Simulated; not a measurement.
# PdC3: a trial structure relaxed

Aim: relax PdC3 from this start, A15 type (Pm-3n, No. 223), and see where it ends.

Method: DFT PBE, scalar-relativistic, plane waves, PAW.

1 further run of the same task is left out (it didn't finish).

## 1. The system as given

The structure is cubic, space group Pm-3n (No. 223). Conventional cell: a = 4.247 Å, b = 4.247 Å, c = 4.247 Å, α = 90.00°, β = 90.00°, γ = 90.00°. Around Pd (site symmetry m-3) lie 12 C at 2.37 Å. C (site symmetry -4m2) has 2 C at 2.12 Å and 4 Pd at 2.37 Å as nearest neighbours.

As a file:

```
Pd C
1.0
     4.24699    0.00000    0.00000
     0.00000    4.24699    0.00000
     0.00000    0.00000    4.24699
Pd C
2 6
Cartesian
  0.0000 0.0000 0.0000
  2.1235 2.1235 2.1235
  0.0000 2.1235 1.0617
  0.0000 2.1235 3.1852
  1.0617 0.0000 2.1235
  3.1852 0.0000 2.1235
  2.1235 3.1852 0.0000
  2.1235 1.0617 0.0000
```

This is candidate A: A15 type (Pm-3n, No. 223).

## 2. Quick check of gap, pressure and forces (candidate A)

Contents of input.yaml:

```yaml
crystal:
  lattice:
    - [4.2469930717, 0.0, 0.0]
    - [0.0, 4.2469930717, 0.0]
    - [0.0, 0.0, 4.2469930717]
  atoms:
    - { symbol: Pd, position: [0.0, 0.0, 0.0] }
    - { symbol: Pd, position: [0.5, 0.5, 0.5] }
    - { symbol: C, position: [0.0, 0.5, 0.25] }
    - { symbol: C, position: [0.0, 0.5, 0.75] }
    - { symbol: C, position: [0.25, 0.0, 0.5] }
    - { symbol: C, position: [0.75, 0.0, 0.5] }
    - { symbol: C, position: [0.5, 0.75, 0.0] }
    - { symbol: C, position: [0.5, 0.25, 0.0] }
basis:
  ecutwfc: 420
kpoints:
  mp_grid: { grid: [4, 4, 4] }
hamiltonian:
  xc: pbe
scf:
  occupations: { method: gaussian, width: 0.1 }
  lower_state_search: "off"
output:
  forces: true
  stress: true
  eigenvalues: true
```

Command:

```
dft run input.yaml --threads 1 --pin off --max-ram 2560MiB --backend cpu --events-out ev --progress --plain --runs-dir out
```

The program printed, shortened:

```text
[...]
SCF converged after 6 iterations
Free energy (F): -15426.917938 eV
[...]
E sigma→0 (E₀):  -15426.907730 eV
Entropy (-TS):   -0.020417 eV (-2.552 meV/atom)
Fermi energy:    13.479690 eV
[...]
--- Forces (eV/Å), atoms counted from 1 ---
  atom   1  Pd     0.00000000     0.00000000     0.00000000
  atom   2  Pd     0.00000000    -0.00000000    -0.00000000
  atom   3  C     -0.00000000     0.00000000    -0.00000000
  atom   4  C     -0.00000000     0.00000000     0.00000000
  atom   5  C      0.00000000     0.00000000    -0.00000000
  atom   6  C      0.00000000    -0.00000000     0.00000000
  atom   7  C     -0.00000000     0.00000000     0.00000000
  atom   8  C      0.00000000     0.00000000     0.00000000
[...]
--- Stress (GPa, compression-positive) ---
       -6.487372       0.000000       0.000000
        0.000000      -6.487372       0.000000
        0.000000       0.000000      -6.487372
  P = ⅓ Tr σ = -6.4874 GPa (-64.874 kbar)
--- Band table (eV; the first three rows and the last of 10) ---
[...]
```

Wall time 0.81 s (1 thread of Intel Xeon 6975P-C (Granite Rapids), shared host); peak memory 0.36 GiB.

Read-out: pressure -6.5 GPa, largest force 0.00 eV/Å, gap on this mesh none (metal). With stress or forces this large, a rough relaxation on a coarse mesh goes ahead of the careful one.

## 3. Coarse relaxation (candidate A)

Edit input.yaml of step 2 so:

```diff
@@ -27 +27,6 @@
   eigenvalues: true
+relax:
+  adjacent_minimum: "off"
+  f_tol: 0.04
+  max_steps: 70
+  cell: { stress_tol: 0.4 }
```

Command:

```
dft run input.yaml --threads 1 --pin off --max-ram 2560MiB --backend cpu --events-out ev --progress --plain --runs-dir out
```

The program printed, shortened:

```text
Warning: RAYON_NUM_THREADS=1 ignored (pool sized by the plan → 1); use --threads N
[...]
Pseudopotentials: kind: paw
Pseudopotential: Pd, paw, valence charge 18, recommended cutoff 420 eV (normal), Pd.paw
Pseudopotential: C, paw, valence charge 4, recommended cutoff 420 eV (normal), C.paw
Functional definition: PBE
[...]
Crystal: 8 atoms, lattice volume = 76.603 Å³
Basis set: ecut = 420 eV, 1503 PW (Γ), exchange–correlation on 60×60×60 points (8 copies of the dense FFT grid, shifted against one another)
Bands: 38, of which v1, the nominal top of the filled ones, is band 30 counted from 1 (29 counted from 0)
Symmetry: 48 space group operations
Space group: Pm-3n (ITA 223), of the structure as read, at distance tolerance 4.2e-5 Å
k-points: 10 of 64
[...]
SCF iter   1: F=—  HF=-15426.933486 eV  |F-HF|=—  |Δ(HF+E_count)|=         —  Δρ=9.97e-3  dr2=1.06e-1  ethr=1.77e-3  ⟨swp⟩=5.0  Hψ=1384  notcnv=0
[...]
--- Band table (eV; the first three rows and the last of 10) ---
[...]
--- Relaxed structure (2 steps of the walk, 2 accepted, 1 SCFs on fresh bases) ---
  F+E_penalty+E_count = -15426.97231563 eV   max|allowed force component| = 6.216e-17 eV/Å   (the final SCF, on the basis selected at the relaxed cell)
  cell:  # Å, volume = 73.9655 Å³
    - [4.197683985136595, -8.024708101613482e-36, -1.925929944387236e-34]
    - [5.055566104016494e-34, 4.197683985136595, 0.0]
    - [-1.925929944387236e-34, 0.0, 4.197683985136595]
  atoms:
    - { symbol: Pd, position: [-3.779006919077139e-36, 3.660912952855975e-36, -1.1809396622116047e-36] }
    - { symbol: Pd, position: [0.5, 0.5, 0.5] }
    - { symbol: C, position: [7.93591453006199e-35, 0.5, 0.25] }
    - { symbol: C, position: [7.180113146246562e-35, 0.5, 0.7500000000000001] }
    - { symbol: C, position: [0.25, -6.719546677984037e-35, 0.5] }
    - { symbol: C, position: [0.7500000000000001, 2.727970619708808e-35, 0.5] }
    - { symbol: C, position: [0.5, 0.7500000000000001, -4.0151948515194535e-36] }
    - { symbol: C, position: [0.5, 0.25, 1.6533155270962522e-36] }
```

Run time: 3.1 s. Hardware: 1 thread of Intel Xeon 6975P-C (Granite Rapids), shared host; peak memory 0.38 GiB.

Step by step:

| step | energy from step 1 (eV/cell) | largest force component (eV/Å) | pressure (GPa) | volume (Å³) |
| --- | --- | --- | --- | --- |
| 1 | 0.0000 | 0.0000 | -6.49 | 76.60 |
| 2 | -0.0586 | 0.0000 | 0.18 | 73.97 |
| 3 | -0.0544 | 0.0000 | 0.10 | 73.97 |

Step 1 is the start. Step 3 repeats the geometry before it on a plane-wave basis chosen anew for that cell, so its energy need not be comparable with the rows above.

|  | before | after | change |
| --- | --- | --- | --- |
| a (Å) | 4.247 | 4.198 | -1.2 % |
| b (Å) | 4.247 | 4.198 | -1.2 % |
| c (Å) | 4.247 | 4.198 | -1.2 % |
| volume (Å³/atom) | 9.58 | 9.25 | -3.4 % |
| shortest distance (Å) | 2.123 | 2.099 | -1.2 % |
| space group (0.01 Å) | Pm-3n | Pm-3n | same |

Forces and stress were held to the start's 48 operations: a distortion of lower symmetry was not tested.

## 4. Full relaxation (candidate A)

Edit input.yaml of step 3 so:

```diff
@@ -2,5 +2,5 @@
   lattice:
-    - [4.2469930717, 0.0, 0.0]
-    - [0.0, 4.2469930717, 0.0]
-    - [0.0, 0.0, 4.2469930717]
+    - [4.1976839851, 0.0, 0.0]
+    - [0.0, 4.1976839851, 0.0]
+    - [0.0, 0.0, 4.1976839851]
   atoms:
@@ -17,3 +17,3 @@
 kpoints:
-  mp_grid: { grid: [4, 4, 4] }
+  mp_grid: { grid: [10, 10, 10] }
 hamiltonian:
@@ -22,3 +22,2 @@
   occupations: { method: gaussian, width: 0.1 }
-  lower_state_search: "off"
 output:
@@ -29,4 +28,4 @@
   adjacent_minimum: "off"
-  f_tol: 0.04
-  max_steps: 70
-  cell: { stress_tol: 0.4 }
+  f_tol: 0.01
+  max_steps: 80
+  cell: { stress_tol: 0.05 }
```

Command:

```
dft run input.yaml --threads 1 --pin off --max-ram 2560MiB --backend cpu --events-out ev --progress --plain --runs-dir out
```

The program printed, shortened:

```text
Warning: RAYON_NUM_THREADS=1 ignored (pool sized by the plan → 1); use --threads N
[...]
Pseudopotentials: kind: paw
Pseudopotential: Pd, paw, valence charge 18, recommended cutoff 420 eV (normal), Pd.paw
Pseudopotential: C, paw, valence charge 4, recommended cutoff 420 eV (normal), C.paw
Functional definition: PBE
[...]
Crystal: 8 atoms, lattice volume = 73.966 Å³
Basis set: ecut = 420 eV, 1419 PW (Γ), exchange–correlation on 60×60×60 points (8 copies of the dense FFT grid, shifted against one another)
Bands: 38, of which v1, the nominal top of the filled ones, is band 30 counted from 1 (29 counted from 0)
Symmetry: 48 space group operations
Space group: Pm-3n (ITA 223), of the structure as read, at distance tolerance 4.2e-5 Å
k-points: 56 of 1000
[...]
SCF iter   1: F=—  HF=-15427.082926 eV  |F-HF|=—  |Δ(HF+E_count)|=         —  Δρ=8.42e-3  dr2=5.79e-2  ethr=1.77e-3  ⟨swp⟩=5.1  Hψ=7792  notcnv=0
[...]
  F+E_penalty+E_count = -15427.07492775 eV   max|allowed force component| = 1.156e-16 eV/Å   (the final SCF, on the basis selected at the relaxed cell)
  cell:  # Å, volume = 74.0769 Å³
    - [4.199790480785558, 3.2098832406453924e-35, 0.0]
    - [3.2098832406453924e-35, 4.199790480785558, 3.009265538105056e-35]
    - [0.0, 3.009265538105056e-35, 4.199790480785558]
  atoms:
    - { symbol: Pd, position: [1.433774218729506e-35, 3.270797436476685e-36, 3.5844355468237615e-37] }
    - { symbol: Pd, position: [0.49999999999999994, 0.49999999999999994, 0.49999999999999994] }
    - { symbol: C, position: [-2.771963489543712e-35, 0.49999999999999994, 0.24999999999999997] }
    - { symbol: C, position: [-3.536643072866114e-35, 0.49999999999999994, 0.75] }
    - { symbol: C, position: [0.24999999999999997, -4.9734043212179736e-36, 0.49999999999999994] }
    - { symbol: C, position: [0.75, -3.061705362911966e-36, 0.49999999999999994] }
    - { symbol: C, position: [0.49999999999999994, 0.75, 7.0493899087534e-36] }
    - { symbol: C, position: [0.49999999999999994, 0.24999999999999997, -5.974059244706281e-37] }
```

It took 13 s on 1 thread of Intel Xeon 6975P-C (Granite Rapids), shared host; peak memory 0.45 GiB.

Relaxation path:

| step | energy from step 1 (eV/cell) | largest force component (eV/Å) | pressure (GPa) | volume (Å³) |
| --- | --- | --- | --- | --- |
| 1 | 0.0000 | 0.0000 | 0.32 | 73.97 |
| 2 | 0.0001 | 0.0000 | 0.02 | 74.08 |
| 3 | -0.0001 | 0.0000 | 0.02 | 74.08 |

Step 1 is the start. Step 3 repeats the geometry before it on a plane-wave basis chosen anew for that cell, so its energy need not be comparable with the rows above.

|  | before | after | change |
| --- | --- | --- | --- |
| a (Å) | 4.198 | 4.200 | +0.1 % |
| b (Å) | 4.198 | 4.200 | +0.1 % |
| c (Å) | 4.198 | 4.200 | +0.1 % |
| volume (Å³/atom) | 9.25 | 9.26 | +0.2 % |
| shortest distance (Å) | 2.099 | 2.100 | +0.1 % |
| space group (0.01 Å) | Pm-3n | Pm-3n | same |

The run keeps the 48 symmetry operations of the start, so it could not have lowered the symmetry.

## 5. Reference for the rattle test (candidate A)

Contents of input.yaml:

```yaml
crystal:
  lattice:
    - [4.1997904808, 0.0, 0.0]
    - [0.0, 4.1997904808, 0.0]
    - [0.0, 0.0, 4.1997904808]
  atoms:
    - { symbol: Pd, position: [0.0, 0.0, 0.0] }
    - { symbol: Pd, position: [0.5, 0.5, 0.5] }
    - { symbol: C, position: [0.0, 0.5, 0.25] }
    - { symbol: C, position: [0.0, 0.5, 0.75] }
    - { symbol: C, position: [0.25, 0.0, 0.5] }
    - { symbol: C, position: [0.75, 0.0, 0.5] }
    - { symbol: C, position: [0.5, 0.75, 0.0] }
    - { symbol: C, position: [0.5, 0.25, 1.0] }
basis:
  ecutwfc: 420
kpoints:
  mp_grid: { grid: [6, 6, 6] }
hamiltonian:
  xc: pbe
scf:
  occupations: { method: gaussian, width: 0.1 }
output:
  forces: true
  stress: true
  eigenvalues: true
```

Command:

```
dft run input.yaml --threads 1 --pin off --max-ram 2560MiB --backend cpu --events-out ev --progress --plain --runs-dir out
```

The program printed, shortened:

```text
Warning: RAYON_NUM_THREADS=1 ignored (pool sized by the plan → 1); use --threads N
[...]
Pseudopotentials: kind: paw
Pseudopotential: Pd, paw, valence charge 18, recommended cutoff 420 eV (normal), Pd.paw
Pseudopotential: C, paw, valence charge 4, recommended cutoff 420 eV (normal), C.paw
Functional definition: PBE
[...]
Crystal: 8 atoms, lattice volume = 74.077 Å³
Basis set: ecut = 420 eV, 1419 PW (Γ), exchange–correlation on 60×60×60 points (8 copies of the dense FFT grid, shifted against one another)
Bands: 38, of which v1, the nominal top of the filled ones, is band 30 counted from 1 (29 counted from 0)
Symmetry: 48 space group operations
Space group: Pm-3n (ITA 223), of the structure as read, at distance tolerance 4.2e-5 Å
k-points: 20 of 216
[...]
SCF iter   1: F=—  HF=-15427.041112 eV  |F-HF|=—  |Δ(HF+E_count)|=         —  Δρ=7.93e-3  dr2=4.97e-2  ethr=1.77e-3  ⟨swp⟩=5.0  Hψ=2772  notcnv=0
[...]
SCF converged after 6 iterations
Free energy (F): -15427.034572 eV
[...]
E sigma→0 (E₀):  -15427.021376 eV
Entropy (-TS):   -0.026393 eV (-3.299 meV/atom)
Fermi energy:    14.307157 eV
[...]
--- Forces (eV/Å), atoms counted from 1 ---
  atom   1  Pd     0.00000000     0.00000000     0.00000000
  atom   2  Pd     0.00000000    -0.00000000    -0.00000000
  atom   3  C     -0.00000000     0.00000000     0.00000000
  atom   4  C      0.00000000     0.00000000    -0.00000000
  atom   5  C      0.00000000    -0.00000000     0.00000000
  atom   6  C     -0.00000000     0.00000000     0.00000000
  atom   7  C      0.00000000     0.00000000     0.00000000
  atom   8  C     -0.00000000     0.00000000    -0.00000000
[...]
--- Stress (GPa, compression-positive) ---
        0.067572       0.000000       0.000000
        0.000000       0.067572      -0.000000
        0.000000      -0.000000       0.067572
  P = ⅓ Tr σ = 0.0676 GPa (0.676 kbar)
--- Band table (eV; the first three rows and the last of 20) ---
[...]
```

It took 1.3 s on 1 thread of Intel Xeon 6975P-C (Granite Rapids), shared host; peak memory 0.38 GiB.

(Continued in part 2 of 2.)
